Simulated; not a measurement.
# K2Rb: a trial structure relaxed, part 2 of 2

Aim: relax K2Rb from this start, cubic Laves (C15) type (Fd-3m, No. 227), and see where it ends.

DFT PBE, scalar-relativistic, plane waves, PAW.

## (4) Full relaxation

Input file input.yaml:

```yaml
crystal:
  lattice:
    - [0.0, 6.2487899431, 6.2487899431]
    - [6.2487899431, 0.0, 6.2487899431]
    - [6.2487899431, 6.2487899431, 0.0]
  atoms:
    - { symbol: K, position: [0.125, 0.125, 0.125] }
    - { symbol: K, position: [0.625, 0.125, 0.125] }
    - { symbol: K, position: [0.125, 0.125, 0.625] }
    - { symbol: K, position: [0.125, 0.625, 0.125] }
    - { symbol: Rb, position: [0.5, 0.5, 0.5] }
    - { symbol: Rb, position: [0.75, 0.75, 0.75] }
basis:
  ecutwfc: 420
kpoints:
  mp_grid: { grid: [6, 6, 6] }
hamiltonian:
  xc: pbe
scf:
  occupations: { method: gaussian, width: 0.1 }
output:
  forces: true
  stress: true
  eigenvalues: true
relax:
  adjacent_minimum: "off"
  f_tol: 0.01
  max_steps: 80
  cell: { stress_tol: 0.05 }
```

Command:

```sh
$ dft run input.yaml --threads 1 --pin off --max-ram 2560MiB --backend cpu --events-out ev --progress --plain --runs-dir out
```

Standard output, shortened:

```text
Warning: RAYON_NUM_THREADS=1 ignored (pool sized by the plan → 1); use --threads N
[...]
Pseudopotentials: kind: paw
Pseudopotential: K, paw, valence charge 9, recommended cutoff 420 eV (normal), K.paw
Pseudopotential: Rb, paw, valence charge 9, recommended cutoff 420 eV (normal), Rb.paw
Functional definition: PBE
[...]
Crystal: 6 atoms, lattice volume = 487.998 Å³
Basis set: ecut = 420 eV, 9577 PW (Γ), exchange–correlation on 120×120×120 points (8 copies of the dense FFT grid, shifted against one another)
Bands: 33, of which v1, the nominal top of the filled ones, is band 27 counted from 1 (26 counted from 0)
Symmetry: 48 space group operations
Space group: Fd-3m (ITA 227), of the structure as read, at distance tolerance 7.9e-5 Å
k-points: 16 of 216
[...]
SCF iter   1: F=—  HF=-12685.775439 eV  |F-HF|=—  |Δ(HF+E_count)|=         —  Δρ=3.33e-4  dr2=1.41e-3  ethr=1.77e-3  ⟨swp⟩=8.0  Hψ=2472  notcnv=0
[...]
  atom   5  Rb     0.00000000    -0.00000000     0.00000000
  atom   6  Rb    -0.00000000     0.00000000     0.00000000
[...]
--- Stress (GPa, compression-positive) ---
        0.026818      -0.000000      -0.000000
        0.000000       0.026818      -0.000000
       -0.000000       0.000000       0.026818
  P = ⅓ Tr σ = 0.0268 GPa (0.268 kbar)
--- Band table (eV; the first three rows and the last of 16) ---
[...]
--- Relaxed structure (1 steps of the walk, 1 accepted, 1 SCFs on fresh bases) ---
  F+E_penalty+E_count = -12685.77696227 eV   max|allowed force component| = 3.180e-18 eV/Å   (the final SCF, on the basis selected at the relaxed cell)
  cell:  # Å, volume = 487.9977 Å³
    - [0.0, 6.2487899431, 6.2487899431]
    - [6.2487899431, 0.0, 6.2487899431]
    - [6.2487899431, 6.2487899431, 0.0]
  atoms:
    - { symbol: K, position: [0.125, 0.125, 0.125] }
    - { symbol: K, position: [0.625, 0.125, 0.125] }
    - { symbol: K, position: [0.125, 0.125, 0.625] }
    - { symbol: K, position: [0.125, 0.625, 0.125] }
    - { symbol: Rb, position: [0.5, 0.5, 0.5] }
    - { symbol: Rb, position: [0.75, 0.75, 0.75] }
```

Run time: 44 s. Hardware: 1 thread of Intel Xeon Platinum 8259CL at 2.50GHz (Skylake/Cascade Lake), shared host; peak memory 0.74 GiB.

The steps of the relaxation:

```
step  E - E(step 1) (eV/cell)  largest force component (eV/Å)  pressure (GPa)  volume (Å³)
   1                   0.0000                          0.0000            0.03       488.00
   2                   0.0000                          0.0000            0.03       488.00
```

Step 1 is the start. Step 2 repeats the geometry before it on a plane-wave basis chosen anew for that cell, so its energy need not be comparable with the rows above.

Lengths and angles in the start's conventional setting:

|  | before | after | change |
| --- | --- | --- | --- |
| a (Å) | 12.498 | 12.498 | 0.0 % |
| b (Å) | 12.498 | 12.498 | 0.0 % |
| c (Å) | 12.498 | 12.498 | 0.0 % |
| volume (Å³/atom) | 81.33 | 81.33 | 0.0 % |
| shortest distance (Å) | 4.419 | 4.419 | 0.0 % |
| space group (0.01 Å) | Fd-3m | Fd-3m | same |

Forces and stress were held to the start's 48 operations: a distortion of lower symmetry was not tested.

## (5) Variant: n_extra_bands 16

Edit input.yaml of step 4 so:

```diff
@@ -20,10 +20,6 @@
   occupations: { method: gaussian, width: 0.1 }
+  n_extra_bands: 16
 output:
   forces: true
+  eigenvalues: true
   stress: true
-  eigenvalues: true
-relax:
-  adjacent_minimum: "off"
-  f_tol: 0.01
-  max_steps: 80
-  cell: { stress_tol: 0.05 }
```

Command:

```sh
$ dft run input.yaml --threads 1 --pin off --max-ram 2560MiB --backend cpu --events-out ev --progress --plain --runs-dir out
```

Standard output, shortened:

```text
Warning: RAYON_NUM_THREADS=1 ignored (pool sized by the plan → 1); use --threads N
scf.n_extra_bands = 16 over 27 filled bands (N_el = 54.0): the run solves 43 bands
[...]
[... 4 set-up lines as earlier in the session ...]
[...]
Crystal: 6 atoms, lattice volume = 487.998 Å³
Basis set: ecut = 420 eV, 9577 PW (Γ), exchange–correlation on 120×120×120 points (8 copies of the dense FFT grid, shifted against one another)
Bands: 43, of which v1, the nominal top of the filled ones, is band 27 counted from 1 (26 counted from 0)
[... 2 set-up lines as earlier in the session ...]
k-points: 16 of 216
[...]
SCF iter   8: F=-12685.776962 eV  HF=-12685.776962 eV  |F-HF|=2.10e-8  |Δ(HF+E_count)|=   1.53e-8  Δρ=1.24e-6  dr2=4.31e-8  ethr=1.85e-10  ⟨swp⟩=12.8  Hψ=3019  notcnv=0
[...]
SCF converged after 8 iterations
Free energy (F): -12685.776962 eV
[...]
E sigma→0 (E₀):  -12685.764993 eV
Entropy (-TS):   -0.023938 eV (-3.990 meV/atom)
Fermi energy:    1.740630 eV
[...]
--- Forces (eV/Å), atoms counted from 1 ---
  atom   1  K      0.00000000    -0.00000000    -0.00000000
  atom   2  K      0.00000000    -0.00000000    -0.00000000
  atom   3  K      0.00000000     0.00000000     0.00000000
  atom   4  K      0.00000000    -0.00000000     0.00000000
  atom   5  Rb    -0.00000000     0.00000000     0.00000000
  atom   6  Rb    -0.00000000    -0.00000000    -0.00000000
[...]
--- Stress (GPa, compression-positive) ---
        0.026809      -0.000000       0.000000
       -0.000000       0.026809      -0.000000
       -0.000000       0.000000       0.026809
  P = ⅓ Tr σ = 0.0268 GPa (0.268 kbar)
--- Band table (eV; the first three rows and the last of 16) ---
[...]
```

It took 32 s on 1 thread of Intel Xeon Platinum 8259CL at 2.50GHz (Skylake/Cascade Lake), shared host; peak memory 0.76 GiB.

| run | ending | energy change | pressure (GPa) | gap (eV) | force (eV/Å) | cycles | time |
| --- | --- | --- | --- | --- | --- | --- | --- |
| step 4 | converged | 0 | 0.0 | 0.00 | 0.00 | - | 44 s |
| variant | converged | 0.0 meV/atom | 0.0 | 0.00 | 0.00 | 8 | 32 s |

The changed band count doesn't alter the result here (within 0.5 meV/atom).

## (6) Reference for the rattle test

Edit input.yaml of step 4 so:

```diff
@@ -15,3 +15,3 @@
 kpoints:
-  mp_grid: { grid: [6, 6, 6] }
+  mp_grid: { grid: [4, 4, 4] }
 hamiltonian:
@@ -24,6 +24 @@
   eigenvalues: true
-relax:
-  adjacent_minimum: "off"
-  f_tol: 0.01
-  max_steps: 80
-  cell: { stress_tol: 0.05 }
```

Command:

```sh
$ dft run input.yaml --threads 1 --pin off --max-ram 2560MiB --backend cpu --events-out ev --progress --plain --runs-dir out
```

Standard output, shortened:

```text
[...]
SCF converged after 8 iterations
Free energy (F): -12685.766444 eV
[...]
E sigma→0 (E₀):  -12685.748558 eV
Entropy (-TS):   -0.035773 eV (-5.962 meV/atom)
Fermi energy:    1.824655 eV
[...]
--- Forces (eV/Å), atoms counted from 1 ---
  atom   1  K      0.00000000    -0.00000000     0.00000000
  atom   2  K      0.00000000    -0.00000000    -0.00000000
  atom   3  K      0.00000000    -0.00000000     0.00000000
  atom   4  K      0.00000000    -0.00000000    -0.00000000
  atom   5  Rb     0.00000000     0.00000000     0.00000000
  atom   6  Rb     0.00000000    -0.00000000     0.00000000
[...]
--- Stress (GPa, compression-positive) ---
        0.031519       0.000000       0.000000
        0.000000       0.031519       0.000000
        0.000000      -0.000000       0.031519
  P = ⅓ Tr σ = 0.0315 GPa (0.315 kbar)
--- Band table (eV; the first three rows and the last of 8) ---
[...]
```

Wall time 11 s (1 thread of Intel Xeon Platinum 8259CL at 2.50GHz (Skylake/Cascade Lake), shared host); peak memory 0.63 GiB.

## (7) Rattled and relaxed without symmetry

Atoms are moved at random (σ = 0.1 Å a coordinate) and the cell is strained at random by about 1.5 %.

Input file input.yaml:

```yaml
crystal:
  lattice:
    - [-0.0555338189, 6.326584189, 6.2374365712]
    - [6.1554624843, -0.0255898135, 6.2074925658]
    - [6.1872761227, 6.328453822, -0.0574034518]
  atoms:
    - { symbol: K, position: [0.1091019982, 0.1310142115, 0.1312742518] }
    - { symbol: K, position: [0.6197510977, 0.1123062379, 0.1408071853] }
    - { symbol: K, position: [0.1305493611, 0.1038120936, 0.6318280419] }
    - { symbol: K, position: [0.1272740241, 0.6276348289, 0.1208584512] }
    - { symbol: Rb, position: [0.508818404, 0.5173484259, 0.4757146905] }
    - { symbol: Rb, position: [0.7545051149, 0.7578842021, 0.7495173793] }
basis:
  ecutwfc: 420
kpoints:
  mp_grid: { grid: [4, 4, 4] }
hamiltonian:
  xc: pbe
scf:
  occupations: { method: gaussian, width: 0.1 }
output:
  forces: true
  stress: true
  eigenvalues: true
relax:
  adjacent_minimum: "off"
  f_tol: 0.015
  max_steps: 120
  cell: { stress_tol: 0.15 }
```

Command:

```sh
$ dft run input.yaml --threads 1 --pin off --max-ram 2560MiB --backend cpu --events-out ev --progress --plain --runs-dir out
```

Standard output:

```text
Warning: RAYON_NUM_THREADS=1 ignored (pool sized by the plan → 1); use --threads N
[... 9 set-up lines as earlier in the session ...]
Crystal: 6 atoms, lattice volume = 491.369 Å³
Basis set: ecut = 420 eV, 9599 PW (Γ), exchange–correlation on 120×120×120 points (8 copies of the dense FFT grid, shifted against one another)
Bands: 33, of which v1, the nominal top of the filled ones, is band 27 counted from 1 (26 counted from 0)
Symmetry: 1 space group operations
Space group: P1 (ITA 1), of the structure as read, at distance tolerance 7.9e-5 Å
k-points: 36 of 64 (time reversal used)
[... 8 set-up lines as earlier in the session ...]
SCF iter   1: F=—  HF=-12685.745989 eV  |F-HF|=—  |Δ(HF+E_count)|=         —  Δρ=3.52e-4  dr2=8.93e-4  ethr=1.77e-3  ⟨swp⟩=8.0  Hψ=5494  notcnv=0
preconditioner: auto → Kerker (q_TF=auto, 1.888 Å⁻¹)  [metal: Δε(μ)=0.019 eV  Ē_g=1.764 eV  σ=0.100 eV  W_gap=0.10  n_scr=58 (ndim 8)  ℏωp=4.1 eV  f_vac=0.000  D(μ)=6.87/eV (n_scr^D=26)]
SCF iter   2: F=—  HF=-12685.747398 eV  |F-HF|=—  |Δ(HF+E_count)|=   1.41e-3  Δρ=2.25e-4  dr2=6.41e-4  ethr=1.65e-6  ⟨swp⟩=2.9  Hψ=2553  notcnv=0
SCF iter   3: F=—  HF=-12685.747653 eV  |F-HF|=—  |Δ(HF+E_count)|=   2.55e-4  Δρ=1.02e-4  dr2=1.98e-4  ethr=1.19e-6  ⟨swp⟩=2.0  Hψ=1299  notcnv=0
SCF iter   4: F=—  HF=-12685.747697 eV  |F-HF|=—  |Δ(HF+E_count)|=   4.37e-5  Δρ=3.85e-5  dr2=2.60e-5  ethr=3.67e-7  ⟨swp⟩=2.0  Hψ=1301  notcnv=0
SCF iter   5: F=—  HF=-12685.747577 eV  |F-HF|=—  |Δ(HF+E_count)|=   1.20e-4  Δρ=1.47e-5  dr2=2.54e-6  ethr=4.81e-8  ⟨swp⟩=2.4  Hψ=1925  notcnv=0
SCF iter   6: F=—  HF=-12685.747578 eV  |F-HF|=—  |Δ(HF+E_count)|=   4.35e-7  Δρ=4.47e-6  dr2=7.09e-7  ethr=4.70e-9  ⟨swp⟩=2.8  Hψ=2025  notcnv=0
SCF iter   7: F=—  HF=-12685.747578 eV  |F-HF|=—  |Δ(HF+E_count)|=   9.31e-8  Δρ=2.45e-6  dr2=2.00e-7  ethr=1.31e-9  ⟨swp⟩=2.0  Hψ=1301  notcnv=0
SCF iter   8: F=-12685.747578 eV  HF=-12685.747578 eV  |F-HF|=2.16e-8  |Δ(HF+E_count)|=   3.41e-8  Δρ=1.18e-6  dr2=3.74e-8  ethr=1.85e-10  ⟨swp⟩=8.8  Hψ=5254  notcnv=0
SCF 1 converged in 8 iterations: F = -12685.747578 eV  dr2 = 3.74e-8
relax step   1: F+E_penalty+E_count = -12685.74757751 eV  Δ(F+E_penalty+E_count) = +0.000e0 eV  max|allowed force component| = 5.381e-2 eV/Å  Δτ_max = 0.0000 Å  P = +0.026 GPa  Ω = 491.369 Å³  (8 SCF iters, dr2 threshold 1.00e-7 eV, accepted)
Crystal: 6 atoms, lattice volume = 491.733 Å³
Basis set: ecut = 420 eV, 9605 PW (Γ), exchange–correlation on 120×120×120 points (8 copies of the dense FFT grid, shifted against one another)
[... 2 set-up lines as earlier in the session ...]
iter 1 solved again at ethr=9.32e-8 eV; its pass at ethr=3.10e-3 eV (dr2=5.03e-5 eV) is discarded
SCF iter   1: F=—  HF=-12685.751319 eV  |F-HF|=—  |Δ(HF+E_count)|=         —  Δρ=3.87e-5  dr2=5.10e-5  ethr=9.32e-8  ⟨swp⟩=3.9  Hψ=6656  notcnv=0
preconditioner: auto → Kerker (q_TF=auto, 1.888 Å⁻¹)  [metal: Δε(μ)=0.019 eV  Ē_g=1.763 eV  σ=0.100 eV  W_gap=0.11  n_scr=58 (ndim 8)  ℏωp=4.1 eV  f_vac=0.000  D(μ)=6.92/eV (n_scr^D=26)]
SCF iter   2: F=—  HF=-12685.751316 eV  |F-HF|=—  |Δ(HF+E_count)|=   2.43e-6  Δρ=2.80e-5  dr2=3.06e-5  ethr=9.32e-8  ⟨swp⟩=1.0  Hψ=1188  notcnv=0
SCF iter   3: F=—  HF=-12685.751312 eV  |F-HF|=—  |Δ(HF+E_count)|=   4.29e-6  Δρ=8.87e-6  dr2=1.40e-6  ethr=5.66e-8  ⟨swp⟩=2.0  Hψ=1300  notcnv=0
SCF iter   4: F=-12685.751312 eV  HF=-12685.751312 eV  |F-HF|=1.55e-9  |Δ(HF+E_count)|=   2.61e-7  Δρ=2.94e-6  dr2=1.39e-7  ethr=3.35e-10  ⟨swp⟩=5.2  Hψ=5784  notcnv=0
SCF 2 converged in 4 iterations: F = -12685.751312 eV  dr2 = 1.39e-7
relax step   2: F+E_penalty+E_count = -12685.75131174 eV  Δ(F+E_penalty+E_count) = -3.734e-3 eV  max|allowed force component| = 4.841e-2 eV/Å  Δτ_max = 0.0162 Å  P = +0.020 GPa  Ω = 491.733 Å³  energy of the carried Pulay correction = -6.673e-7 eV  (4 SCF iters, dr2 threshold 1.81e-7 eV, accepted)
Crystal: 6 atoms, lattice volume = 491.667 Å³
iter 1 solved again at ethr=5.22e-6 eV; its pass at ethr=3.10e-3 eV (dr2=2.82e-3 eV) is discarded
SCF iter   1: F=—  HF=-12685.766429 eV  |F-HF|=—  |Δ(HF+E_count)|=         —  Δρ=2.80e-4  dr2=2.72e-3  ethr=5.22e-6  ⟨swp⟩=2.9  Hψ=6545  notcnv=0
preconditioner: auto → Kerker (q_TF=auto, 1.888 Å⁻¹)  [metal: Δε(μ)=0.007 eV  Ē_g=1.761 eV  σ=0.100 eV  W_gap=0.04  n_scr=58 (ndim 8)  ℏωp=4.1 eV  f_vac=0.000  D(μ)=7.08/eV (n_scr^D=26)]
Step cancelled. What follows is not a result of the run: it is the report of the last solve that finished, which converged after 4 SCF iterations.
Free energy (F): -12685.751312 eV
Harris-Foulkes:  -12685.751312 eV  (|F-HF|=1.55e-9)
Internal energy: -12685.716735 eV  (E = F + TS)
E sigma→0 (E₀):  -12685.734024 eV
Entropy (-TS):   -0.034576 eV (-5.763 meV/atom)
Fermi energy:    1.792471 eV
--- Per-component energies (eV) ---
  E_band       = -816.061883
  E_kinetic    = 1390.276539
  E_local      = -4544.818310  (includes V_loc(G=0)·N_el)
  E_nonlocal   = 398.881999
  E_hartree    = 1525.777850
  E_xc         = -793.453922
  E_vxc        = -922.363310  (∫ρ·V_xc dr)
  E_paw        = -8363.469829  (= ΣΔE_a)
  E_vpaw       = -189.597238  (= ΣTr[D̂ρ^β])
  E_aug_tail   = -0.000015  (compensation charges beyond the density's cutoff)
  E_ewald      = -2298.911047
  E_smearing   = -0.034576  (= −TS)
  E_closure    = 0.000000  (closes the sum)
  Σ components = -12685.751312   (vs F -12685.751312, Δ=0.00e0)
--- Forces (eV/Å), atoms counted from 1 ---
  atom   1  K     -0.01211149     0.00228544     0.03024906
  atom   2  K     -0.00671339    -0.03388966     0.02963494
  atom   3  K      0.04032646    -0.03241947     0.03176532
  atom   4  K     -0.01147189     0.04528128    -0.02065262
  atom   5  Rb     0.00729008     0.02855351    -0.04841377
  atom   6  Rb    -0.01731135    -0.00981615    -0.02258587
  max |Σ_I F_I| component: 8.41e-6 eV/Å
--- Stress (GPa, compression-positive) ---
        0.032097      -0.000390       0.015303
       -0.000390      -0.002185      -0.000261
        0.015303      -0.000261       0.029817
  P = ⅓ Tr σ = 0.0199 GPa (0.199 kbar)
--- Band table (eV; the first three rows and the last of 36) ---
  k-point 0: bands = ["-30.4733", "-30.4679", "-30.4652", "-30.4640", "-27.1282", "-27.1256", "-14.0208", "-13.9824", "-13.9789", "-13.9776", "-13.9685", "-13.9658", "-13.9336", "-13.9332", "-13.9307", "-13.9164", "-13.9139", "-13.9137", "-11.2163", "-11.2141", "-11.2128", "-11.2036", "-11.2018", "-11.1990", "-0.3522", "2.4182", "2.4469", "2.4550", "2.4808", "2.5718", "2.5830", "2.6159", "2.6469"]
  k-point 1: bands = ["-30.4727", "-30.4685", "-30.4652", "-30.4640", "-27.1282", "-27.1256", "-14.0123", "-13.9790", "-13.9753", "-13.9733", "-13.9663", "-13.9646", "-13.9388", "-13.9378", "-13.9308", "-13.9286", "-13.9149", "-13.9144", "-11.2157", "-11.2149", "-11.2135", "-11.2029", "-11.2011", "-11.1997", "-0.1448", "1.3885", "2.2221", "2.2703", "2.2937", "2.6553", "2.7232", "2.7657", "3.0067"]
  k-point 2: bands = ["-30.4718", "-30.4694", "-30.4652", "-30.4640", "-27.1282", "-27.1257", "-14.0035", "-13.9750", "-13.9704", "-13.9618", "-13.9596", "-13.9576", "-13.9563", "-13.9474", "-13.9433", "-13.9307", "-13.9157", "-13.9152", "-11.2155", "-11.2150", "-11.2141", "-11.2023", "-11.2009", "-11.2000", "0.3734", "0.5512", "2.1620", "2.2147", "2.2979", "2.3670", "2.5164", "2.5700", "3.4923"]
  k-point 35: bands = ["-30.4725", "-30.4672", "-30.4667", "-30.4641", "-27.1282", "-27.1256", "-14.0010", "-13.9749", "-13.9715", "-13.9620", "-13.9554", "-13.9533", "-13.9531", "-13.9513", "-13.9464", "-13.9330", "-13.9185", "-13.9163", "-11.2170", "-11.2142", "-11.2136", "-11.2031", "-11.2013", "-11.1987", "0.4104", "0.5493", "2.1511", "2.1808", "2.2649", "2.3501", "2.5102", "2.5354", "3.5008"]
End of that report.
Error: SIGTERM received: cancelled by the caller after 1 completed SCF iterations
```

Run time: 2.2 min. Hardware: 1 thread of Intel Xeon Platinum 8259CL at 2.50GHz (Skylake/Cascade Lake), shared host.

It was stopped at the time limit.

## (8) Results

The summary covers parts 1 to 2. Changes of volume or cell count from the first structure of part 1.

Formation energies count from the elements, computed with the same settings in runs not shown here.

```
                          quantity                                                                         value
               cell (conventional)  a = 12.498 Å, b = 12.498 Å, c = 12.498 Å, α = 90.00°, β = 90.00°, γ = 90.00°
                       space group                                                               Fd-3m (No. 227)
                            volume                                                                 81.33 Å³/atom
                   gap on the mesh                                                                  none (metal)
formation energy from the elements                                                                +0.012 eV/atom
```

What this shows: The space group stayed Fd-3m, and from the first guess the volume went from 38.44 to 81.33 Å³/atom. The formation energy of +0.01 eV/atom is positive, so the elements lie lower than this structure; another structure of the compound can lie lower.
